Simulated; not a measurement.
A first try at a single point in a Gaussian basis of FGeH4OSi, SMILES [OH][Ge]([F])[SiH3], using the program's Python interface.

Script `energy_fgeh4osi.py`:
```python
"""Electronic structure of the FGeH4OSi molecule."""

import dft as az
import numpy as np

BASIS = "def2-TZVP"
XC = "b3lyp"
DISPERSION = "d4"
OCCUPATIONS = "fermi_dirac"
WIDTH_EV = 0.1

GEOMETRY = """
O     1.66880    1.42340   -0.05530
Ge    0.84580    0.13660    0.84850
F     1.93590   -1.20570    0.96570
Si   -0.98630   -0.54200   -0.26120
H     0.95370    2.19140   -0.07290
H    -1.99570    0.59220   -0.37230
H    -0.67350   -1.02600   -1.59770
H    -1.65660   -1.62700    0.48950
"""

mol = az.Crystal.molecule()
for line in GEOMETRY.strip().splitlines():
    symbol, *xyz = line.split()
    mol = mol.atom(symbol, [float(v) for v in xyz])

job = (
    mol.calculation()
    .basis(gaussian=BASIS)
    .functional(XC, dispersion=DISPERSION)
    .spin("collinear", total=1)
    .occupations(OCCUPATIONS, width=WIDTH_EV)
    .forces()
)
result = job.run(threads=1, backend="cpu")
summary = result.report

for key in ("converged", "free_energy_ev", "reference_energy_ev", "n_frozen", "n_occupied", "n_virtual"):
    print(f"{key:22s} {summary[key]}")

field = summary["mean_field"]
print("<S^2> =", round(abs(field["state"]["spin_squared"]), 4), " all-electron relativity setting:", field["relativity"])
print("passes:", field["passes"])
if "symmetry" in field:
    print("occupied orbitals by irrep:", field["symmetry"]["occupied"])

symbols = [site.symbol for site in mol.cartesian_sites]
forces = np.array(summary["forces_ev_ang"])
print("largest force", round(float(np.linalg.norm(forces, axis=1).max()), 4), "eV/A, rms", round(float(np.sqrt((forces ** 2).mean())), 4))

charges = summary["charge_distribution"]
print("dipole moment", round(4.803205 * float(np.linalg.norm(charges["dipole_moment_e_ang"])), 3), "D")
print("Mulliken:", [(s, round(q, 3)) for s, q in zip(symbols, charges["mulliken_charges_e"])])
```

```console
$ python energy_fgeh4osi.py
Traceback (most recent call last):
  File "energy_fgeh4osi.py", line 36, in <module>
    result = job.run(threads=1, backend="cpu")
  ...
dft.RefusalError: invalid value for `basis.gaussian`: such a run doesn't read scf.occupations; remove what it names
$ echo $?
1
```
(Library frames cut from the traceback.)

What is wrong, and how is it mended?

The fault: in this program a Gaussian-basis run takes no smearing. The change:

```diff
--- before
+++ after
@@ -8,4 +8,2 @@
 DISPERSION = "d4"
-OCCUPATIONS = "fermi_dirac"
-WIDTH_EV = 0.1
 
@@ -32,3 +30,2 @@
     .spin("collinear", total=1)
-    .occupations(OCCUPATIONS, width=WIDTH_EV)
     .forces()
```

The mended script runs so:

```console
$ python energy_fgeh4osi.py
converged              True
free_energy_ev         -69229.84354897133
reference_energy_ev    -69229.57603048618
n_frozen               0
n_occupied             [34, 33]
n_virtual              [137, 138]
<S^2> = 0.7528  all-electron relativity setting: none
passes: {'evaluations': 17, 'products': 15}
occupied orbitals by irrep: [{'A': 34}, {'A': 33}]
largest force 3.2134 eV/A, rms 1.1729
dipole moment 3.157 D
Mulliken: [('O', -0.5), ('Ge', 0.545), ('F', -0.368), ('Si', 0.1), ('H', 0.312), ('H', -0.039), ('H', -0.024), ('H', -0.028)]
```

Total energies depend on the basis set; only differences at equal settings carry meaning. The geometry is a force-field or estimated start, not a minimum of this method, and the basis set is short of its limit. The species is open-shell (spin multiplicity 2). Total less reference energy is the dispersion correction. b3lyp holds the VWN-RPA fit, as in Gaussian; the form of ORCA and Turbomole is b3lyp5. Wall time of the script: 18 s on 1 thread of Arm Neoverse V1, with other jobs on the host, peak memory 0.58 GiB.
